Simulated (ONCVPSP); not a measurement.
# How the radius of the f waves shapes an ONCV potential for Ac

One potential is built and tested. Then the radius of the f waves is changed, to learn what it costs or gains.

Program: ONCVPSP 4.0.1. Reference atom: PBE, scalar-relativistic, spherical and spin-unpolarised. All values are calculated.

## (1) The atom and the settings

The settings as typed:

```json
{
 "element": "actinium (Ac, Z = 89)",
 "type": "optimised norm-conserving Vanderbilt (ONCV)",
 "frozen core": "[Xe] 4f14 5d10",
 "valence charge": "11",
 "reference configuration": "6s2 6p6 6d1 7s1.75 7p0.25",
 "partial waves": "6s+7s: rc 2.35 bohr, ncon 4, nbas 8, qcut 5 1/bohr, 2 projectors; 6p+7p: rc 3.40 bohr, ncon 5, nbas 10, qcut 3.9 1/bohr, 2 projectors; 6d: rc 3.50 bohr, ncon 4, nbas 7, qcut 2.8 1/bohr, 2 projectors, debl 1 Ha; f scattering state at 0.05 Ha: rc 3.05 bohr, ncon 4, nbas 9, qcut 3.6 1/bohr, 2 projectors, debl 2.2 Ha",
 "local potential": "polynomial inside 2.30 bohr (lpopt 5, dvloc0 0 Ha)",
 "core correction": "Teter function, fcfact 1.75, rcfact 1.1"
}
```

## (2) Generation of the first potential

File Ac.dat:

```
# ATOM AND REFERENCE CONFIGURATION
# atsym  z   nc   nv     iexc    psfile
  Ac 89.00   13    5        4      upf
#
#   n    l    f
    1    0    2.00
    2    0    2.00
    2    1    6.00
    3    0    2.00
    3    1    6.00
    3    2   10.00
    4    0    2.00
    4    1    6.00
    4    2   10.00
    4    3   14.00
    5    0    2.00
    5    1    6.00
    5    2   10.00
    6    0    2.00
    6    1    6.00
    6    2    1.00
    7    0    1.75
    7    1    0.25
#
# PSEUDOPOTENTIAL AND OPTIMIZATION
# lmax
    3
#
#   l,   rc,      ep,       ncon, nbas, qcut
    0    2.35    0.00    4    8    5.00
    1    3.40    0.00    5   10    3.90
    2    3.50    0.00    4    7    2.80
    3    3.05    0.05    4    9    3.60
#
# LOCAL POTENTIAL
# lloc, lpopt,  rc(5),   dvloc0
    4    5    2.30    0.00
#
# VANDERBILT-KLEINMAN-BYLANDER PROJECTORs
# l, nproj, debl
    0    2    3.90
    1    2    1.30
    2    2    1.00
    3    2    2.20
#
# MODEL CORE CHARGE
# icmod, fcfact, rcfact
    3    1.75    1.10
#
# LOG DERIVATIVE ANALYSIS
# epsh1, epsh2, depsh
   -3.00    5.00    0.02
#
# OUTPUT GRID
# rlmax, drl
    6.00    0.01
#
# TEST CONFIGURATIONS
# ncnf
    4
# nvcnf
#   n    l    f
    5
    6    0    2.00
    6    1    6.00
    6    2    1.00
    7    0    2.00
    7    1    0.00
#
    5
    6    0    2.00
    6    1    6.00
    6    2    1.00
    7    0    1.00
    7    1    0.00
#
    5
    6    0    2.00
    6    1    6.00
    6    2    1.00
    7    0    0.00
    7    1    0.00
#
    5
    6    0    2.00
    6    1    6.00
    6    2    0.00
    7    0    2.00
    7    1    1.00
#
```

Started as:

```console
$ oncvpsp.x < Ac.dat > Ac.out
```

The output, Ac.out (without the consistency checks and plot data):

```text
ONCVPSP  (Optimized Norm-Conservinng Vanderbilt PSeudopotential)
scalar-relativistic version 4.0.1

#   n    l    f        energy (Ha)
    1    0    2.00    -3.9367723E+03
    2    0    2.00    -7.2675931E+02
    2    1    6.00    -6.0997558E+02
    3    0    2.00    -1.8123964E+02
    3    1    6.00    -1.4855107E+02
    3    2   10.00    -1.1882365E+02
    4    0    2.00    -4.5043940E+01
    4    1    6.00    -3.4357835E+01
    4    2   10.00    -2.3136991E+01
    4    3   14.00    -1.1065396E+01
    5    0    2.00    -9.6697797E+00
    5    1    6.00    -6.4486340E+00
    5    2   10.00    -2.9572326E+00
    6    0    2.00    -1.5040797E+00
    6    1    6.00    -7.5167514E-01
    6    2    1.00    -9.1887508E-02
    7    0    1.75    -1.5233713E-01
    7    1    0.25    -4.9445333E-02

Reference configufation results
  iterations    23
  all-electron total energy (Ha)   -2.57038511D+04

Begin loop to  construct optimized pseudo wave functions
and semi-local pseudopoentials for all angular momenta

Calculating optimized projector #   1

 for l=   0

    Fraction of norm inside rc  0.919311
    Optimizing pswf for qcut=   5.00 a_B^-1,  ecut=  12.51 Ha
    Residual kinetic energy error=  9.22D-06 Ha

    Energy error per electron        Cutoff
         Ha          eV             Ha
         0.01000     0.27211        7.12
         0.00100     0.02721        9.25
         0.00010     0.00272       10.93
         0.00001     0.00027       12.46

Calculating optimized projector #   2

 for l=   0

    Fraction of norm inside rc  0.060259
    Optimizing pswf for qcut=   5.00 a_B^-1,  ecut=  12.51 Ha
    Residual kinetic energy error=  7.56D-06 Ha

    Energy error per electron        Cutoff
         Ha          eV             Ha
         0.01000     0.27211        5.82
         0.00100     0.02721        8.59
         0.00010     0.00272       10.62
         0.00001     0.00027       12.30

Calculating optimized projector #   1

 for l=   1

    Fraction of norm inside rc  0.967874
    Optimizing pswf for qcut=   3.89 a_B^-1,  ecut=   7.58 Ha
    Residual kinetic energy error=  9.09D-07 Ha

    Energy error per electron        Cutoff
         Ha          eV             Ha
         0.01000     0.27211        3.09
         0.00100     0.02721        4.03
         0.00010     0.00272        4.85
         0.00001     0.00027        5.53

Calculating optimized projector #   2

 for l=   1

    Fraction of norm inside rc  0.063588
    Optimizing pswf for qcut=   3.89 a_B^-1,  ecut=   7.58 Ha
    Residual kinetic energy error=  1.53D-06 Ha

    Energy error per electron        Cutoff
         Ha          eV             Ha
         0.01000     0.27211        2.06
         0.00100     0.02721        3.20
         0.00010     0.00272        4.02
         0.00001     0.00027        5.48

   Wellstate for l =  2  n =  8
     eigenvalue =   0.9081
     asymptotic potential =   1.4081
     half-point radius =  6.6976

Calculating optimized projector #   1

 for l=   2

    Fraction of norm inside rc  0.578341
    Optimizing pswf for qcut=   2.80 a_B^-1,  ecut=   3.93 Ha
    Residual kinetic energy error=  4.50D-04 Ha

    Energy error per electron        Cutoff
         Ha          eV             Ha
         0.01000     0.27211        2.54
         0.00100     0.02721        3.67
         0.00010     0.00272        6.86
         0.00001     0.00027       12.94

Calculating optimized projector #   2

 for l=   2

    Fraction of norm inside rc  0.204594
    Optimizing pswf for qcut=   2.80 a_B^-1,  ecut=   3.93 Ha
    Residual kinetic energy error=  3.00D-03 Ha

    Energy error per electron        Cutoff
         Ha          eV             Ha
         0.01000     0.27211        3.29
         0.00100     0.02721        4.46
         0.00010     0.00272        7.75
         0.00001     0.00027       13.47

WARNING wellstate: localized bound state found for n= 5 l= 3
WARNING this state with energy -0.01028609
WARNING will be used for the first projector

   Wellstate for l =  3  n =  8
     eigenvalue =   2.1897
     asymptotic potential =   2.6897
     half-point radius =  5.3308

Calculating optimized projector #   1

 for l=   3

    Fraction of norm inside rc  0.821302
    Optimizing pswf for qcut=   3.60 a_B^-1,  ecut=   6.47 Ha
    Residual kinetic energy error=  3.29D-02 Ha

    Energy error per electron        Cutoff
         Ha          eV             Ha
         0.01000     0.27211       12.71
         0.00100     0.02721       35.81
         0.00010     0.00272       47.20

Calculating optimized projector #   2

 for l=   3

    Fraction of norm inside rc  0.227728
    Optimizing pswf for qcut=   3.60 a_B^-1,  ecut=   6.47 Ha
    Residual kinetic energy error=  5.26D-01 Ha

    Energy error per electron        Cutoff
         Ha          eV             Ha
         0.01000     0.27211       40.90
         0.00100     0.02721       47.75
         0.00010     0.00272       59.85
         0.00001     0.00027       92.14

Construct Vanderbilt / Kleinmman-Bylander projectors

B matrix Hermiticity error, ll=   0
   1   2    1.1427E-04

  Orthonormal projector coefficients  6.1432E+00  6.1185E-01

B matrix Hermiticity error, ll=   1
   1   2    3.0503E-05

  Orthonormal projector coefficients  2.0271E+00  3.1140E-01

B matrix Hermiticity error, ll=   2
   1   2   -4.5144E-05

  Orthonormal projector coefficients  2.0622E+00  4.2426E-01

B matrix Hermiticity error, ll=   3
   1   2    1.6832E-04

  Orthonormal projector coefficients -4.9077E+00 -1.8254E+00

Model core correction analysis
  based on d2Exc/dn_idn_j

d2excae - all-electron derivatives

   -2.398741D-02   -1.917596D-02   -4.928705D-03   -1.600151D-03
   -8.819928D-04
   -1.917587D-02   -2.100631D-02   -9.848263D-03   -3.285719D-03
   -9.179623D-04
   -4.928479D-03   -9.848086D-03   -1.672523D-02   -1.617049D-02
   -9.369306D-03
   -1.599806D-03   -3.284750D-03   -1.616759D-02   -2.226969D-02
   -1.641438D-02
   -8.819744D-04   -9.174222D-04   -9.358944D-03   -1.640703D-02
   -2.503666D-02

d2excps - pseudofunction derivatives with no core correction

   -3.433609D-02   -2.548384D-02   -6.067159D-03   -2.611648D-03
   -1.308485D-03
   -2.548506D-02   -2.307615D-02   -1.013628D-02   -4.051048D-03
   -1.125822D-03
   -6.067110D-03   -1.013602D-02   -1.697133D-02   -1.631488D-02
   -9.392670D-03
   -2.611534D-03   -4.050089D-03   -1.631204D-02   -2.242852D-02
   -1.647375D-02
   -1.308587D-03   -1.125297D-03   -9.382323D-03   -1.646642D-02
   -2.505413D-02

rms 2nd derivative error    2.810961E-03

rmatch, rhocmatch    1.3983    2.5477

Teter function model core charge with specified parameters

d2excps - pseudofunction derivatives with core correction

   -3.080070D-02   -2.344700D-02   -5.944131D-03   -2.225945D-03
   -1.148942D-03
   -2.344774D-02   -2.195891D-02   -1.009850D-02   -3.818523D-03
   -1.033558D-03
   -5.944025D-03   -1.009826D-02   -1.698877D-02   -1.629478D-02
   -9.386555D-03
   -2.225713D-03   -3.817535D-03   -1.629194D-02   -2.238831D-02
   -1.645639D-02
   -1.148995D-03   -1.033025D-03   -9.376208D-03   -1.644906D-02
   -2.504695D-02

rms 2nd derivative error    1.872386E-03

Pseudoatom total energy  -29.936718

Diagnostic tests using Vanderbilt-Kleinman-Bylander pseudopotentials
  1 or more projectors used as specified by nproj input data

   l    rcore       rmatch      e in        delta e   norm test  slope test

   0   2.3529369   2.4243771  -1.5040797   0.0000015   1.0000900   1.0000894
   0   2.3529369   2.4243771  -0.1523371   0.0000019   1.0000369   1.0000294

   1   3.4094559   3.5129744  -0.7516751   0.0000001   1.0000780   1.0000756
   1   3.4094559   3.5129744  -0.0494453   0.0000004   1.0000124   1.0000104

   2   3.5129744   3.6196359  -0.0918875   0.0000000   1.0000214   1.0000238
   2   3.5129744   3.6196359   0.9081125   0.0000073   1.0001057   1.0001057

   3   3.0614095   3.1543605  -0.0102861  -0.0000027   1.0001190   1.0001000
   3   3.0614095   3.1543605   2.1897139   0.0000016   1.0001217   1.0001217

 Testing for bound ghosts
   n   l    E NL Schr. Eq   E Basis Diag.   E Cutoff

   1   0       -1.504078       -1.504078     47.73
   2   0       -0.152335       -0.127985     47.73

   2   1       -0.751675       -0.751675     43.24
   3   1       -0.049445       -0.037630     43.24

   3   2       -0.091887       -0.091283     20.89

   4   3       -0.010289       -0.009430     52.69

 Testing for highly-localized positive-energy ghosts
       l    <radius>/rc     E Basis Diag.   E Cutoff

       0        0.475970        5.480126     47.73  WARNING - GHOST(+)

Test configuration 0

   n   l     f        eae           eps        diff
   1   0  2.0000-3936.77231580
   2   0  2.0000 -726.75930912
   2   1  6.0000 -609.97558482
   3   0  2.0000 -181.23964073
   3   1  6.0000 -148.55107287
   3   2 10.0000 -118.82365258
   4   0  2.0000  -45.04394036
   4   1  6.0000  -34.35783465
   4   2 10.0000  -23.13699107
   4   3 14.0000  -11.06539589
   5   0  2.0000   -9.66977969
   5   1  6.0000   -6.44863397
   5   2 10.0000   -2.95723258
   6   0  2.0000   -1.50407970   -1.50407815    1.55D-06
   6   1  6.0000   -0.75167514   -0.75167499    1.47D-07
   6   2  1.0000   -0.09188751   -0.09188747    3.31D-08
   7   0  1.7500   -0.15233713   -0.15233520    1.93D-06
   7   1  0.2500   -0.04944533   -0.04944497    3.60D-07

    Total energies and differences
      AE_ref= -2.57038511D+04  AE_tst= -2.57038511D+04  dif=  0.00D+00
      PS_ref= -2.99367183D+01  PS_tst= -2.99367183D+01  dif= -1.39D-13
      PSP excitation error=  1.39D-13

Test configuration 1

   n   l     f        eae           eps        diff
   1   0  2.0000-3936.75964276
   2   0  2.0000 -726.74668647
   2   1  6.0000 -609.96296862
   3   0  2.0000 -181.22699204
   3   1  6.0000 -148.53842503
   3   2 10.0000 -118.81100840
   4   0  2.0000  -45.03128508
   4   1  6.0000  -34.34518221
   4   2 10.0000  -23.12434158
   4   3 14.0000  -11.05274549
   5   0  2.0000   -9.65715540
   5   1  6.0000   -6.43603385
   5   2 10.0000   -2.94468589
   6   0  2.0000   -1.49158693   -1.49158050    6.43D-06
   6   1  6.0000   -0.73944880   -0.73947781   -2.90D-05
   6   2  1.0000   -0.08277037   -0.08277843   -8.06D-06
   7   0  2.0000   -0.14497874   -0.14497615    2.59D-06

    Total energies and differences
      AE_ref= -2.57038511D+04  AE_tst= -2.57038766D+04  dif= -2.55D-02
      PS_ref= -2.99367183D+01  PS_tst= -2.99622519D+01  dif= -2.55D-02
      PSP excitation error=  2.75D-06

Test configuration 2

   n   l     f        eae           eps        diff
   1   0  2.0000-3936.97444227
   2   0  2.0000 -726.96091656
   2   1  6.0000 -610.17719622
   3   0  2.0000 -181.44124361
   3   1  6.0000 -148.75267554
   3   2 10.0000 -119.02522792
   4   0  2.0000  -45.24551349
   4   1  6.0000  -34.55939204
   4   2 10.0000  -23.33852785
   4   3 14.0000  -11.26693063
   5   0  2.0000   -9.87109469
   5   1  6.0000   -6.64983989
   5   2 10.0000   -3.15813610
   6   0  2.0000   -1.70407783   -1.70443536   -3.58D-04
   6   1  6.0000   -0.95085297   -0.95100382   -1.51D-04
   6   2  1.0000   -0.27369279   -0.27361383    7.90D-05
   7   0  1.0000   -0.31870128   -0.31870874   -7.46D-06

    Total energies and differences
      AE_ref= -2.57038511D+04  AE_tst= -2.57036466D+04  dif=  2.05D-01
      PS_ref= -2.99367183D+01  PS_tst= -2.97321463D+01  dif=  2.05D-01
      PSP excitation error= -6.85D-05

Test configuration 3

   n   l     f        eae           eps        diff
   1   0  2.0000-3937.22573634
   2   0  2.0000 -727.21147405
   2   1  6.0000 -610.42774363
   3   0  2.0000 -181.69177052
   3   1  6.0000 -149.00319744
   3   2 10.0000 -119.27572272
   4   0  2.0000  -45.49592035
   4   1  6.0000  -34.80975974
   4   2 10.0000  -23.58885545
   4   3 14.0000  -11.51725124
   5   0  2.0000  -10.12084807
   5   1  6.0000   -6.89931924
   5   2 10.0000   -3.40697541
   6   0  2.0000   -1.95050922   -1.95117725   -6.68D-04
   6   1  6.0000   -1.19388860   -1.19409287   -2.04D-04
   6   2  1.0000   -0.49092224   -0.49056221    3.60D-04

    Total energies and differences
      AE_ref= -2.57038511D+04  AE_tst= -2.57032332D+04  dif=  6.18D-01
      PS_ref= -2.99367183D+01  PS_tst= -2.93186330D+01  dif=  6.18D-01
      PSP excitation error= -1.58D-04

Test configuration 4

   n   l     f        eae           eps        diff
   1   0  2.0000-3936.84661334
   2   0  2.0000 -726.83552248
   2   1  6.0000 -610.05174242
   3   0  2.0000 -181.31562566
   3   1  6.0000 -148.62704041
   3   2 10.0000 -118.89978145
   4   0  2.0000  -45.11961715
   4   1  6.0000  -34.43349487
   4   2 10.0000  -23.21267893
   4   3 14.0000  -11.14106477
   5   0  2.0000   -9.74503170
   5   1  6.0000   -6.52376186
   5   2 10.0000   -3.03248946
   6   0  2.0000   -1.57787273   -1.57597120    1.90D-03
   6   1  6.0000   -0.81960638   -0.81876148    8.45D-04
   7   0  2.0000   -0.18612264   -0.18605298    6.97D-05
   7   1  1.0000   -0.07122587   -0.07120998    1.59D-05

    Total energies and differences
      AE_ref= -2.57038511D+04  AE_tst= -2.57038244D+04  dif=  2.67D-02
      PS_ref= -2.99367183D+01  PS_tst= -2.99100656D+01  dif=  2.67D-02
      PSP excitation error=  6.47D-05
```

Run time: 5.2 s. Hardware: 1 thread of Intel Xeon 6975P-C, shared host.

The projector energies used in the f channel were -0.010, 2.190 Ha; the program set a typed value aside.

All-electron and pseudo partial waves u(r) = r·R(r), from the program's wave files:

```csv
r (bohr),6d AE,6d PS,6s AE,6s PS
0.175,0.0284,0.0009,0.0253,0.0496
0.350,0.1208,0.0071,0.1307,0.1241
0.525,-0.1199,0.0229,-0.4909,0.2380
0.700,-0.2512,0.0507,-0.3731,0.3892
0.875,-0.2215,0.0915,0.1186,0.5587
1.050,-0.1015,0.1442,0.5706,0.7175
1.225,0.0466,0.2067,0.8448,0.8369
1.400,0.1885,0.2758,0.9507,0.8977
1.575,0.3093,0.3470,0.9391,0.8948
1.750,0.4047,0.4153,0.8593,0.8367
1.925,0.4752,0.4755,0.7480,0.7408
2.100,0.5237,0.5233,0.6288,0.6277
2.275,0.5541,0.5561,0.5155,0.5154
2.450,0.5702,0.5740,0.4147,0.4147
2.625,0.5752,0.5790,0.3290,0.3290
2.800,0.5720,0.5745,0.2582,0.2581
2.975,0.5627,0.5638,0.2009,0.2008
3.150,0.5492,0.5495,0.1552,0.1552
3.325,0.5327,0.5327,0.1193,0.1193
3.500,0.5141,0.5141,0.0914,0.0914
3.675,0.4942,0.4942,0.0697,0.0697
3.850,0.4735,0.4735,0.0530,0.0530
4.025,0.4523,0.4523,0.0402,0.0402
4.200,0.4308,0.4308,0.0304,0.0304
4.375,0.4094,0.4094,0.0230,0.0230
4.550,0.3882,0.3882,0.0173,0.0173
```

Densities times 4π (e/bohr³); a dash where the program caps the true core:

```
r (bohr)  pseudo valence  true core  model core
   0.175          0.2637          –        4.28
   0.525           1.152          –       3.072
   0.875           2.305          –       1.547
   1.225           2.703       6.47      0.5169
   1.575            2.15     0.9712      0.1011
   1.925           1.318     0.1418    0.008114
   2.275          0.7054     0.0208   1.098e-05
   2.625           0.365   0.003081   8.658e-05
   2.975          0.1979  0.0004622   3.344e-06
   3.325          0.1189  7.029e-05   4.161e-06
   3.675         0.07854  1.086e-05   7.926e-07
   4.025         0.05483  1.677e-06       3e-07
   4.375         0.03919      3e-07       2e-07
```

## (3) Transferability, from the output's test configurations

Excitation and ionisation energies from 6s2 6p6 6d1 7s1.75 7p0.25, with the error of the potential.

```csv
valence configuration,charge,ΔE all-electron (eV),error AE − PS (meV)
6s2 6p6 6d1 7s2 7p0,0,-0.695,+0.1
6s2 6p6 6d1 7s1 7p0,+1,5.565,-1.9
6s2 6p6 6d1 7s0 7p0,+2,16.815,-4.3
6s2 6p6 6d0 7s2 7p1,0,0.727,+1.8
```

## (4) Does it scatter like the atom?

Taken from the files of the generation run. The phase is arctan(r·R′/R) of the radial function R, unwrapped, with energies in Ha. A pole is an energy at which the radial function vanishes at the test radius. The pseudo phase is shifted by a multiple of π to meet the all-electron one at the reference energy. Levels narrower than the energy grid can be missing from the poles. The last column is the largest difference on the grid between −0.5 and +0.5 Ha.

```tsv
channel	radius (bohr)	reference (Ha)	poles AE	poles PS	window around the reference with phases within 0.05 rad (Ha)	largest difference near zero (rad)
s	2.38	-0.15	-1.17, 3.90	-1.17, 3.93	the whole range	0.000
p	3.45	-0.05	-0.68, 1.47, 4.70	-0.68, 1.43, 3.27	below 2.0	0.002
d	3.56	-0.09	-2.94, 0.23, 2.32	0.23, 2.30, 4.84	-2.9 to 3.2	0.000
f	3.10	-0.01	0.10, 1.99	0.10, 2.00	below 0.4	0.037
```

Phases (rad) along the scan:

```csv
E (Ha),f AE,f PS,d AE,d PS
-2.98,1.423,1.422,1.437,-1.704
-2.54,1.409,1.408,-1.718,-1.718
-2.10,1.392,1.391,-1.736,-1.736
-1.66,1.367,1.366,-1.763,-1.763
-1.22,1.328,1.329,-1.809,-1.809
-0.78,1.256,1.259,-1.912,-1.912
-0.34,1.018,1.030,-2.502,-2.503
0.10,-1.570,-1.562,-4.600,-4.600
0.54,-2.277,-2.145,-4.916,-4.916
0.98,-4.141,-3.957,-6.072,-6.072
1.42,-4.553,-4.529,-7.598,-7.598
1.86,-4.684,-4.680,-7.773,-7.774
2.30,-4.776,-4.775,-7.852,-7.854
2.74,-4.905,-4.881,-7.920,-7.927
3.18,-5.503,-5.101,-8.035,-8.082
3.62,-7.468,-6.176,-8.866,-10.186
4.06,-7.707,-7.391,-10.737,-10.856
4.50,-7.785,-7.623,-10.893,-10.952
4.94,-7.831,-7.710,-10.950,-11.009
```

## (5) Convergence and ghost test

From the same output: the cutoffs (Ha) at which the residual kinetic energy of the hardest occupied pseudo-wave falls to 1 and 0.1 mHa per electron are 9.2 Ha and 11 Ha.

The program's own ghost test: no bound ghost flagged; GHOST(+) flagged for s at 149.1 eV.

Cutoff (Ha) at which the first wave of each channel reaches a given error (Ha per electron):

| error | s | p | d | f |
| --- | --- | --- | --- | --- |
| 1.0e-02 | 7.1 | 3.1 | 2.5 | 12.7 |
| 3.2e-03 | 8.3 | 3.6 | 3.1 | 31.2 |
| 1.0e-03 | 9.3 | 4.0 | 3.7 | 35.8 |
| 3.2e-04 | 10.2 | 4.5 | 4.2 | 38.8 |
| 1.0e-04 | 10.9 | 4.9 | 6.9 | 47.2 |
| 3.2e-05 | 11.7 | 5.2 | 11.2 | 81.9 |

(Continued in part 2 of 3.)
